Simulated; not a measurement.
# Sn3GeO8: the cell at several levels of theory, part 3 of 3

The system is Sn3GeO8 built on the rutile host prototype, a generated structure that needn't be the ground state.

Plane waves. The steps go on from the part before.

## (4) PBEsol: cell and atoms

The cell of step 2 is the starting point.

input.yaml reads:

```yaml
crystal:
  lattice:
    - [3.3602078484, -3.3454399446, 0.0]
    - [3.3602078484, 3.3454399446, 0.0]
    - [0.0, 0.0, 6.3192107186]
  atoms:
    - { symbol: Sn, position: [0.5, 0.5, 0.2435009395] }
    - { symbol: Ge, position: [0.0, 0.0, 0.0] }
    - { symbol: O, position: [0.1872395534, 0.1872395534, 0.2340296116] }
    - { symbol: O, position: [0.8127604466, 0.8127604466, 0.2340296116] }
    - { symbol: O, position: [0.707257383, 0.292742617, 0.0] }
    - { symbol: O, position: [0.292742617, 0.707257383, 0.0] }
    - { symbol: Sn, position: [0.5, 0.5, 0.7564990605] }
    - { symbol: Sn, position: [0.0, 0.0, 0.5] }
    - { symbol: O, position: [0.1872395534, 0.1872395534, 0.7659703884] }
    - { symbol: O, position: [0.8127604466, 0.8127604466, 0.7659703884] }
    - { symbol: O, position: [0.6923553168, 0.3076446832, 0.5] }
    - { symbol: O, position: [0.3076446832, 0.6923553168, 0.5] }
kpoints:
  mp_grid: { grid: [6, 6, 4] }
hamiltonian:
  xc: pbesol
scf:
  occupations: { method: fermi_dirac, width: 0.02 }
relax:
  f_tol: 0.005
  cell: {}
```

The program printed:

```text
Engine: dft, x86_64-unknown-linux-gnu
Pseudopotentials: kind: paw
Pseudopotential: Sn, paw, valence charge 14, recommended cutoff 420 eV (normal), Sn.paw
Pseudopotential: Ge, paw, valence charge 14, recommended cutoff 420 eV (normal), Ge.paw
Pseudopotential: O, paw, valence charge 6, recommended cutoff 420 eV (normal), O.paw
Functional definition: PBEsol
  exchange = pbesol_x
  correlation = pbesol_c
Crystal: 12 atoms, lattice volume = 142.073 Å³
Basis set: ecut = 420 eV, 2773 PW (Γ), exchange–correlation on 64×64×90 points (8 copies of the dense FFT grid, shifted against one another)
Bands: 64, of which v1, the nominal top of the filled ones, is band 52 counted from 1 (51 counted from 0)
Symmetry: 8 space group operations
Space group: Cmmm (ITA 65), of the structure as read, at distance tolerance 5.2e-5 Å
k-points: 39 of 144
Non-local potential: Sn, projectors of the file, l = 0: 2, l = 1: 2, l = 2: 2, l = 3: 2
Non-local potential: Ge, projectors of the file, l = 0: 2, l = 1: 2, l = 2: 3, l = 3: 1
Non-local potential: O, projectors of the file, l = 0: 2, l = 1: 2, l = 2: 1
PAW form: soft (Blöchl's): semilocal exchange-correlation on the pseudo side does not see the compensation charge
PAW frozen core: Sn, regenerated for the run's functional, and the local potential with it (the file was generated under x = pbe(κ = 0.804, μ = 0.2195149727645171), c = pbe(β = 0.06672455060314922))
PAW frozen core: Ge, regenerated for the run's functional, and the local potential with it (the file was generated under x = pbe(κ = 0.804, μ = 0.2195149727645171), c = pbe(β = 0.06672455060314922))
PAW frozen core: O, regenerated for the run's functional, and the local potential with it (the file was generated under x = pbe(κ = 0.804, μ = 0.2195149727645171), c = pbe(β = 0.06672455060314922))
PAW one-centre angular grid: Sn, 590 points (default); XC on 64 Gauss nodes
PAW one-centre angular grid: Ge, 590 points (default); XC on 64 Gauss nodes
PAW one-centre angular grid: O, 110 points (default); XC on 64 Gauss nodes
Initial density: superposition of atomic densities (neutral atoms: chi_scale 0, normalization atom), corrected by the library's trained network
Initial wavefunctions: pseudopotential atomic-orbital guess
Functional: x = pbesol(κ = 0.804, μ = 0.12345679012345678), c = pbesol(β = 0.046)
SCF iter   1: F=—  HF=-26589.582604 eV  |F-HF|=—  |Δ(HF+E_count)|=         —  Δρ=1.63e-2  dr2=3.00e-1  ethr=1.77e-3  ⟨swp⟩=7.4  Hψ=11104  notcnv=0  defer=5
preconditioner: auto → Resta (q_TF=auto, 2.590 Å⁻¹)  ε∞=3.6  [insulator: Δε(μ)=0.409 eV  Ē_g=19.713 eV  σ=0.020 eV  W_gap=1.00  n_scr=36 (ndim 8)  ℏωp=31.8 eV  f_vac=0.032  D(μ)=0.00/eV (n_scr^D=0)  ε∞_Penn≈3.6]
SCF iter   2: F=—  HF=-26589.496917 eV  |F-HF|=—  |Δ(HF+E_count)|=   8.57e-2  Δρ=2.54e-3  dr2=4.56e-3  ethr=2.89e-4  ⟨swp⟩=2.1  Hψ=3864  notcnv=0  defer=292
SCF iter   3: F=—  HF=-26589.496415 eV  |F-HF|=—  |Δ(HF+E_count)|=   5.02e-4  Δρ=1.16e-3  dr2=1.34e-3  ethr=4.38e-6  ⟨swp⟩=2.0  Hψ=4408  notcnv=0  defer=292
SCF iter   4: F=—  HF=-26589.496674 eV  |F-HF|=—  |Δ(HF+E_count)|=   2.59e-4  Δρ=4.84e-4  dr2=2.74e-4  ethr=1.29e-6  ⟨swp⟩=3.0  Hψ=4196  notcnv=0  defer=292
SCF iter   5: F=—  HF=-26589.496216 eV  |F-HF|=—  |Δ(HF+E_count)|=   4.57e-4  Δρ=1.54e-4  dr2=3.49e-5  ethr=2.64e-7  ⟨swp⟩=2.0  Hψ=4232  notcnv=0  defer=292
SCF iter   6: F=—  HF=-26589.496662 eV  |F-HF|=—  |Δ(HF+E_count)|=   4.45e-4  Δρ=5.73e-5  dr2=4.21e-6  ethr=3.35e-8  ⟨swp⟩=2.2  Hψ=3366  notcnv=0  defer=292
SCF iter   7: F=—  HF=-26589.496663 eV  |F-HF|=—  |Δ(HF+E_count)|=   1.18e-6  Δρ=2.09e-5  dr2=5.41e-7  ethr=4.04e-9  ⟨swp⟩=2.0  Hψ=4232  notcnv=0  defer=292
SCF iter   8: F=-26589.496663 eV  HF=-26589.496663 eV  |F-HF|=6.22e-9  |Δ(HF+E_count)|=   4.48e-7  Δρ=5.10e-6  dr2=3.81e-8  ethr=9.62e-11  ⟨swp⟩=5.0  Hψ=8429  notcnv=0
SCF 1 converged in 8 iterations: F = -26589.496663 eV  dr2 = 3.81e-8
relax step   1: F+E_penalty+E_count = -26589.49666324 eV  Δ(F+E_penalty+E_count) = +0.000e0 eV  max|allowed force component| = 7.213e-2 eV/Å  Δτ_max = 0.0000 Å  P = -6.093 GPa  Ω = 142.073 Å³  (8 SCF iters, dr2 threshold 1.00e-7 eV, accepted)
Crystal: 12 atoms, lattice volume = 138.165 Å³
Basis set: ecut = 420 eV, 2709 PW (Γ), exchange–correlation on 64×64×90 points (8 copies of the dense FFT grid, shifted against one another)
Initial density: handed on by an earlier stage of this run
Initial wavefunctions: those handed on with the density
iter 1 solved again at ethr=2.87e-5 eV; its pass at ethr=3.10e-3 eV (dr2=2.98e-2 eV) is discarded
SCF iter   1: F=—  HF=-26589.606874 eV  |F-HF|=—  |Δ(HF+E_count)|=         —  Δρ=5.13e-3  dr2=2.90e-2  ethr=2.87e-5  ⟨swp⟩=3.8  Hψ=10898  notcnv=0
preconditioner: auto → Resta (q_TF=auto, 2.602 Å⁻¹)  ε∞=3.6  [insulator: Δε(μ)=0.872 eV  Ē_g=20.029 eV  σ=0.020 eV  W_gap=1.00  n_scr=36 (ndim 8)  ℏωp=32.2 eV  f_vac=0.017  D(μ)=0.00/eV (n_scr^D=0)  ε∞_Penn≈3.6]
SCF iter   2: F=—  HF=-26589.598900 eV  |F-HF|=—  |Δ(HF+E_count)|=   7.97e-3  Δρ=1.50e-3  dr2=2.43e-3  ethr=2.79e-5  ⟨swp⟩=2.4  Hψ=3888  notcnv=0  defer=2
SCF iter   3: F=—  HF=-26589.598739 eV  |F-HF|=—  |Δ(HF+E_count)|=   1.61e-4  Δρ=7.05e-4  dr2=6.74e-4  ethr=2.33e-6  ⟨swp⟩=3.1  Hψ=4061  notcnv=0  defer=1
SCF iter   4: F=—  HF=-26589.598617 eV  |F-HF|=—  |Δ(HF+E_count)|=   1.22e-4  Δρ=1.77e-4  dr2=4.93e-5  ethr=6.48e-7  ⟨swp⟩=3.0  Hψ=4654  notcnv=0
SCF iter   5: F=—  HF=-26589.598621 eV  |F-HF|=—  |Δ(HF+E_count)|=   4.04e-6  Δρ=1.03e-4  dr2=1.21e-5  ethr=4.74e-8  ⟨swp⟩=2.0  Hψ=4524  notcnv=0
SCF iter   6: F=—  HF=-26589.598621 eV  |F-HF|=—  |Δ(HF+E_count)|=   1.79e-7  Δρ=3.97e-5  dr2=1.69e-6  ethr=1.16e-8  ⟨swp⟩=2.0  Hψ=4516  notcnv=0
SCF iter   7: F=-26589.598622 eV  HF=-26589.598622 eV  |F-HF|=8.00e-8  |Δ(HF+E_count)|=   6.24e-7  Δρ=1.20e-5  dr2=1.79e-7  ethr=1.15e-9  ⟨swp⟩=4.6  Hψ=7682  notcnv=0
SCF 2 converged in 7 iterations: F = -26589.598622 eV  dr2 = 1.79e-7
relax step   2: F+E_penalty+E_count = -26589.59862178 eV  Δ(F+E_penalty+E_count) = -1.020e-1 eV  max|allowed force component| = 2.133e-1 eV/Å  Δτ_max = 0.0045 Å  P = -0.579 GPa  Ω = 138.165 Å³  energy of the carried Pulay correction = +2.149e-2 eV  (7 SCF iters, dr2 threshold 1.20e-6 eV, accepted)
Crystal: 12 atoms, lattice volume = 137.705 Å³
Basis set: ecut = 420 eV, 2701 PW (Γ), exchange–correlation on 64×64×90 points (8 copies of the dense FFT grid, shifted against one another)
iter 1 solved again at ethr=9.71e-7 eV; its pass at ethr=3.10e-3 eV (dr2=1.01e-3 eV) is discarded
SCF iter   1: F=—  HF=-26589.605399 eV  |F-HF|=—  |Δ(HF+E_count)|=         —  Δρ=1.19e-3  dr2=1.02e-3  ethr=9.71e-7  ⟨swp⟩=3.6  Hψ=9612  notcnv=0
preconditioner: auto → Resta (q_TF=auto, 2.604 Å⁻¹)  ε∞=3.6  [insulator: Δε(μ)=0.885 eV  Ē_g=20.038 eV  σ=0.020 eV  W_gap=1.00  n_scr=36 (ndim 8)  ℏωp=32.3 eV  f_vac=0.020  D(μ)=0.00/eV (n_scr^D=0)  ε∞_Penn≈3.6]
SCF iter   2: F=—  HF=-26589.605062 eV  |F-HF|=—  |Δ(HF+E_count)|=   3.37e-4  Δρ=5.17e-4  dr2=1.30e-4  ethr=9.71e-7  ⟨swp⟩=2.4  Hψ=3853  notcnv=0
SCF iter   3: F=—  HF=-26589.605052 eV  |F-HF|=—  |Δ(HF+E_count)|=   1.01e-5  Δρ=2.00e-4  dr2=2.52e-5  ethr=1.25e-7  ⟨swp⟩=2.5  Hψ=4447  notcnv=0
SCF iter   4: F=—  HF=-26589.605051 eV  |F-HF|=—  |Δ(HF+E_count)|=   7.86e-7  Δρ=6.05e-5  dr2=4.23e-6  ethr=2.42e-8  ⟨swp⟩=2.1  Hψ=3399  notcnv=0
SCF iter   5: F=-26589.605051 eV  HF=-26589.605051 eV  |F-HF|=3.23e-8  |Δ(HF+E_count)|=   4.22e-7  Δρ=1.94e-5  dr2=4.43e-7  ethr=1.15e-9  ⟨swp⟩=5.0  Hψ=8370  notcnv=0
SCF 3 converged in 5 iterations: F = -26589.605051 eV  dr2 = 4.43e-7
relax step   3: F+E_penalty+E_count = -26589.60505054 eV  Δ(F+E_penalty+E_count) = -6.429e-3 eV  max|allowed force component| = 3.900e-2 eV/Å  Δτ_max = 0.0084 Å  P = +0.032 GPa  Ω = 137.705 Å³  energy of the carried Pulay correction = +2.406e-2 eV  (5 SCF iters, dr2 threshold 1.20e-6 eV, accepted)
[... 8 lines left out ...]
relax step   4: F+E_penalty+E_count = -26589.60560329 eV  Δ(F+E_penalty+E_count) = -5.527e-4 eV  max|allowed force component| = 2.232e-2 eV/Å  Δτ_max = 0.0015 Å  P = +0.043 GPa  Ω = 137.655 Å³  energy of the carried Pulay correction = +2.434e-2 eV  (4 SCF iters, dr2 threshold 2.51e-7 eV, accepted)
[... 9 lines left out ...]
relax step   5: F+E_penalty+E_count = -26589.60564371 eV  Δ(F+E_penalty+E_count) = -4.042e-5 eV  max|allowed force component| = 8.435e-3 eV/Å  Δτ_max = 0.0013 Å  P = -0.000 GPa  Ω = 137.657 Å³  energy of the carried Pulay correction = +2.433e-2 eV  (5 SCF iters, dr2 threshold 3.11e-8 eV, accepted)
[... 9 lines left out ...]
relax step   6: F+E_penalty+E_count = -26589.60563434 eV  Δ(F+E_penalty+E_count) = +9.372e-6 eV  max|allowed force component| = 9.746e-4 eV/Å  Δτ_max = 0.0005 Å  P = -0.000 GPa  Ω = 137.662 Å³  energy of the carried Pulay correction = +2.430e-2 eV  (5 SCF iters, dr2 threshold 8.86e-9 eV, accepted)
[... 10 lines left out ...]
relax step   7: F+E_penalty+E_count = -26589.58408923 eV  Δ(F+E_penalty+E_count) = +2.155e-2 eV  max|allowed force component| = 7.886e-4 eV/Å  Δτ_max = 0.0000 Å  P = -0.243 GPa  Ω = 137.662 Å³  stress off target by 2.48e-1 GPa  SCF on the basis re-selected at this cell (its energy is not comparable with the rows above)  (6 SCF iters)
[... 10 lines left out ...]
relax step   8: F+E_penalty+E_count = -26589.58514033 eV  Δ(F+E_penalty+E_count) = -1.051e-3 eV  max|allowed force component| = 3.153e-4 eV/Å  Δτ_max = 0.0003 Å  P = -0.006 GPa  Ω = 137.498 Å³  energy of the carried Pulay correction = +9.240e-4 eV  (4 SCF iters, dr2 threshold 1.54e-7 eV, accepted)
iter 1 solved again at ethr=6.25e-8 eV; its pass at ethr=3.10e-3 eV (dr2=6.50e-5 eV) is discarded
SCF iter   1: F=—  HF=-26589.583843 eV  |F-HF|=—  |Δ(HF+E_count)|=         —  Δρ=1.44e-5  dr2=1.07e-7  ethr=6.25e-8  ⟨swp⟩=3.4  Hψ=17486  notcnv=0
preconditioner: auto → Resta (q_TF=auto, 2.604 Å⁻¹)  ε∞=3.6  [insulator: Δε(μ)=0.885 eV  Ē_g=20.043 eV  σ=0.020 eV  W_gap=1.00  n_scr=36 (ndim 8)  ℏωp=32.3 eV  f_vac=0.020  D(μ)=0.00/eV (n_scr^D=0)  ε∞_Penn≈3.6]
SCF iter   2: F=—  HF=-26589.584260 eV  |F-HF|=—  |Δ(HF+E_count)|=   4.17e-4  Δρ=6.79e-6  dr2=4.12e-8  ethr=1.03e-10  ⟨swp⟩=3.0  Hψ=5184  notcnv=0
SCF iter   3: F=—  HF=-26589.584260 eV  |F-HF|=—  |Δ(HF+E_count)|=   1.46e-8  Δρ=3.52e-6  dr2=1.15e-8  ethr=3.96e-11  ⟨swp⟩=2.2  Hψ=3101  notcnv=0
SCF iter   4: F=—  HF=-26589.584260 eV  |F-HF|=—  |Δ(HF+E_count)|=   7.97e-9  Δρ=1.30e-6  dr2=2.09e-9  ethr=1.11e-11  ⟨swp⟩=2.0  Hψ=3322  notcnv=0
SCF iter   5: F=—  HF=-26589.584260 eV  |F-HF|=—  |Δ(HF+E_count)|=  1.35e-10  Δρ=5.81e-7  dr2=3.61e-10  ethr=2.01e-12  ⟨swp⟩=2.0  Hψ=4524  notcnv=0
SCF iter   6: F=-26589.584260 eV  HF=-26589.584260 eV  |F-HF|=0.00e0  |Δ(HF+E_count)|=  6.18e-11  Δρ=1.45e-7  dr2=2.08e-11  ethr=1.00e-12  ⟨swp⟩=6.2  Hψ=8930  notcnv=0
SCF 9 converged in 6 iterations: F = -26589.584260 eV  dr2 = 2.08e-11
relax step   9: F+E_penalty+E_count = -26589.58425990 eV  Δ(F+E_penalty+E_count) = +8.804e-4 eV  max|allowed force component| = 3.176e-4 eV/Å  Δτ_max = 0.0000 Å  P = -0.011 GPa  Ω = 137.498 Å³  stress off target by 1.27e-2 GPa  SCF on the basis re-selected at this cell (its energy is not comparable with the rows above)  (6 SCF iters)
basis re-selected at this cell: Δ(F+E_penalty+E_count) = +8.804e-4 eV, ΔP = -0.005 GPa vs the last step (what re-selecting the basis moved, of the pressure what is left beyond the Pulay correction that the steps carried, after the strain that the cell walked since its last selection, with what the two solves' SCF thresholds leave and, on support functions, any second-order correction that the steps lacked; it is no measure of the basis error at this ecutwfc). This SCF's stress stands 1.27e-2 GPa from its target on what of the cell is left free (relax.cell.stress_tol is 5.00e-2 GPa) and its largest allowed force component is 3.18e-4 eV/Å (relax.f_tol is 5.00e-3 eV/Å): within both
SCF converged after 6 iterations
Free energy (F): -26589.584260 eV
Harris-Foulkes:  -26589.584260 eV  (|F-HF|=0.00e0)
Internal energy: -26589.584260 eV  (E = F + TS)
E sigma→0 (E₀):  -26589.584260 eV
Fermi energy:    9.845141 eV
--- Per-component energies (eV) ---
  E_band       = -304.244981
  E_kinetic    = 2083.456923
  E_local      = -7171.388260  (includes V_loc(G=0)·N_el)
  E_nonlocal   = 732.455254
  E_hartree    = 3437.375390
  E_xc         = -1785.210041
  E_vxc        = -1093.481572  (∫ρ·V_xc dr)
  E_paw        = -15436.654864  (= ΣΔE_a)
  E_vpaw       = -1730.058312  (= ΣTr[D̂ρ^β])
  E_aug_tail   = 0.020228  (compensation charges beyond the density's cutoff)
  E_ewald      = -8451.693650
  E_core_change = 2.054759  (= ΣΔE_core)
  E_smearing   = -0.000000  (= −TS)
  E_closure    = -0.000000  (closes the sum)
  Σ components = -26589.584260   (vs F -26589.584260, Δ=0.00e0)
--- Forces (eV/Å), atoms counted from 1 ---
  atom   1  Sn    -0.00000000    -0.00000000     0.00031762
  atom   2  Ge     0.00000000    -0.00000000     0.00000000
  atom   3  O     -0.00000856    -0.00000000     0.00005330
  atom   4  O      0.00000856     0.00000000     0.00005330
  atom   5  O      0.00000000    -0.00006455     0.00000000
  atom   6  O     -0.00000000     0.00006455     0.00000000
  atom   7  Sn     0.00000000     0.00000000    -0.00031762
  atom   8  Sn     0.00000000    -0.00000000     0.00000000
  atom   9  O     -0.00000856    -0.00000000    -0.00005330
  atom  10  O      0.00000856     0.00000000    -0.00005330
  atom  11  O     -0.00000000     0.00010421     0.00000000
  atom  12  O      0.00000000    -0.00010421     0.00000000
  max |Σ_I F_I| component: 3.47e-18 eV/Å
--- Stress (GPa, compression-positive) ---
       -0.011237       0.000000       0.000000
        0.000000      -0.012710       0.000000
        0.000000       0.000000      -0.010015
  P = ⅓ Tr σ = -0.0113 GPa (-0.113 kbar)
--- Band table (eV; the first three rows and the last of 39) ---
  k-point 0: bands = ["-14.5822", "-14.5777", "-14.4044", "-14.3800", "-14.3764", "-11.7412", "-11.6697", "-11.1600", "-11.0952", "-11.0637", "-10.8365", "-10.7968", "-10.7717", "-10.6968", "-10.6955", "-10.6198", "-10.5944", "-10.5832", "-10.5701", "-10.5499", "-9.9064", "-8.1689", "-8.0164", "-7.9638", "-7.7296", "-6.5887", "-6.3714", "-6.2801", "0.4140", "1.5109", "1.9553", "4.5660", "4.6590", "4.8174", "5.2114", "5.2175", "5.2496", "5.3428", "5.9175", "6.2859", "6.6281", "7.0754", "7.2611", "7.3878", "7.7084", "7.8055", "7.8238", "7.9328", "8.1664", "8.5852", "8.6753", "9.4026", "10.2875", "14.7681", "15.0960", "15.2609", "15.4648", "15.8558", "18.4159", "19.2230", "19.7159", "19.9047", "19.9774", "20.0211"]
  k-point 1: bands = ["-14.5806", "-14.5757", "-14.4034", "-14.3800", "-14.3763", "-11.6995", "-11.5705", "-11.1787", "-11.1772", "-10.9639", "-10.9607", "-10.8245", "-10.7580", "-10.6960", "-10.6786", "-10.6262", "-10.6010", "-10.5957", "-10.5882", "-10.5827", "-9.8303", "-8.8853", "-7.6993", "-7.5684", "-7.3008", "-6.7548", "-6.5868", "-6.3756", "0.2780", "1.2265", "2.8535", "4.7503", "4.7546", "4.8515", "5.0700", "5.2008", "5.5478", "5.8144", "6.0268", "6.0272", "6.2245", "6.3249", "6.8946", "6.9937", "7.3198", "7.3669", "7.9988", "8.2215", "8.2275", "8.6421", "8.6875", "9.2786", "11.3111", "14.1939", "15.3830", "15.7586", "15.9973", "16.5117", "17.9823", "18.5210", "19.0536", "19.3771", "20.1817", "20.5604"]
  k-point 2: bands = ["-14.5790", "-14.5737", "-14.4025", "-14.3800", "-14.3763", "-11.6517", "-11.3180", "-11.2811", "-11.2316", "-11.1971", "-10.8789", "-10.7940", "-10.7151", "-10.7080", "-10.6952", "-10.6469", "-10.6287", "-10.6211", "-10.5969", "-10.5823", "-9.6465", "-9.3605", "-7.2543", "-7.1803", "-7.0739", "-7.0634", "-6.7726", "-6.6369", "0.1589", "1.1531", "4.3089", "4.3475", "4.5598", "4.9316", "5.1069", "5.2639", "5.6136", "5.8450", "6.2343", "6.2415", "6.2665", "6.2872", "6.3910", "6.4766", "6.5276", "6.5574", "8.1408", "8.4199", "8.5965", "8.6346", "8.6795", "9.0500", "12.8330", "12.9909", "15.7372", "16.2516", "16.7539", "17.6540", "17.9365", "17.9818", "18.0868", "18.1504", "20.4914", "20.8224"]
  k-point 38: bands = ["-14.5815", "-14.5750", "-14.4029", "-14.3786", "-14.3766", "-11.4825", "-11.3612", "-11.3319", "-11.3197", "-11.2947", "-11.2085", "-10.7582", "-10.7236", "-10.6887", "-10.6756", "-10.6497", "-10.6310", "-10.6231", "-10.5881", "-10.5845", "-8.2873", "-8.1136", "-7.9401", "-7.8093", "-7.3753", "-7.2912", "-7.1930", "-7.1830", "1.5465", "1.9529", "2.1121", "2.4722", "5.0320", "5.0862", "5.1726", "5.2783", "5.3620", "5.9067", "6.0018", "6.0904", "6.3087", "6.3935", "6.4625", "6.8981", "8.0761", "8.1543", "8.2138", "8.3796", "8.5477", "8.5568", "8.5892", "8.6225", "13.9219", "14.0622", "14.2173", "14.4293", "17.5021", "17.6813", "18.3594", "18.5806", "19.4624", "19.7998", "19.8571", "19.8783"]
--- Relaxed structure (7 steps of the walk, 7 accepted, 2 SCFs on fresh bases) ---
  F+E_penalty+E_count = -26589.58425990 eV   max|allowed force component| = 3.176e-4 eV/Å   (the final SCF, on the basis selected at the relaxed cell)
  cell:  # Å, volume = 137.4982 Å³
    - [3.3183999713494043, -3.305140276485588, 0.0]
    - [3.3183999713494043, 3.305140276485588, 0.0]
    - [0.0, 0.0, 6.268281632681336]
  atoms:
    - { symbol: Sn, position: [0.5, 0.5, 0.24335273669120713] }
    - { symbol: Ge, position: [-8.439676707010569e-23, 8.439676707010569e-23, -2.14465504626681e-20] }
    - { symbol: O, position: [0.18757175985594982, 0.18757175985594982, 0.23383514525912077] }
    - { symbol: O, position: [0.8124282401440502, 0.8124282401440502, 0.23383514525912077] }
    - { symbol: O, position: [0.7081384302342846, 0.2918615697657154, -2.14465504626681e-20] }
    - { symbol: O, position: [0.2918615697657154, 0.7081384302342846, -2.14465504626681e-20] }
    - { symbol: Sn, position: [0.5, 0.5, 0.7566472633087928] }
    - { symbol: Sn, position: [-8.439676707009853e-23, 8.439676707011285e-23, 0.49999999999999994] }
    - { symbol: O, position: [0.18757175985594982, 0.18757175985594982, 0.7661648547408791] }
    - { symbol: O, position: [0.8124282401440502, 0.8124282401440502, 0.7661648547408791] }
    - { symbol: O, position: [0.6925339292568784, 0.30746607074312154, 0.49999999999999994] }
    - { symbol: O, position: [0.30746607074312154, 0.6925339292568784, 0.49999999999999994] }
```

It took 24 s on 1 × NVIDIA H100 80GB HBM3 with 2 threads of AMD EPYC 7R13 (Zen 3), shared host; peak host memory 1.2 GiB.

The path of the relaxation:

```
step  energy change (meV/atom)  largest force (eV/Å)  pressure (GPa)  volume (Å³/atom)
   1                       0.0                0.0721           -6.09            11.839
   2                      -8.5                0.2133           -0.58            11.514
   3                      -9.0                0.0390            0.03            11.475
   4                      -9.1                0.0223            0.04            11.471
   5                      -9.1                0.0084            0.00            11.471
   6                      -9.1                0.0010            0.00            11.472
   7                      -7.3                0.0008           -0.24            11.472
   8                      -7.4                0.0003           -0.01            11.458
   9                      -7.3                0.0003           -0.01            11.458
```

Steps 7, 9 solve the same cell on a plane-wave basis chosen anew, so the energy can jump there without a move.

The table lists every geometry solved, with passes on a fresh basis, whose energies don't compare exactly with the rows above.

|  | before | after | change |
| --- | --- | --- | --- |
| a (Å) | 6.691 | 6.610 | -1.20 % |
| b (Å) | 6.720 | 6.637 | -1.24 % |
| c (Å) | 6.319 | 6.268 | -0.81 % |
| volume (Å³/atom) | 11.839 | 11.458 | -3.22 % |
| shortest distance (Å) | 1.942 | 1.923 | -0.96 % |
| space group | Cmmm | Cmmm | same |

## (5) All levels compared

This closing draws on all 3 parts.

| level | a (Å) | b (Å) | c (Å) | volume (Å³/atom) | space group | SCF geometries |
| --- | --- | --- | --- | --- | --- | --- |
| PBE | 6.691 | 6.720 | 6.319 | 11.839 | Cmmm | 9 |
| r2SCAN | 6.592 | 6.621 | 6.244 | 11.357 | Cmmm | 7 |
| PBEsol | 6.610 | 6.637 | 6.268 | 11.458 | Cmmm | 9 |

**Reading.** The first relaxation changed the volume by +1.4 % from the start. The volume runs from r2SCAN (least) to PBE (most), a spread of 4.3 %, or 1.4 % in length if all axes shared it alike.
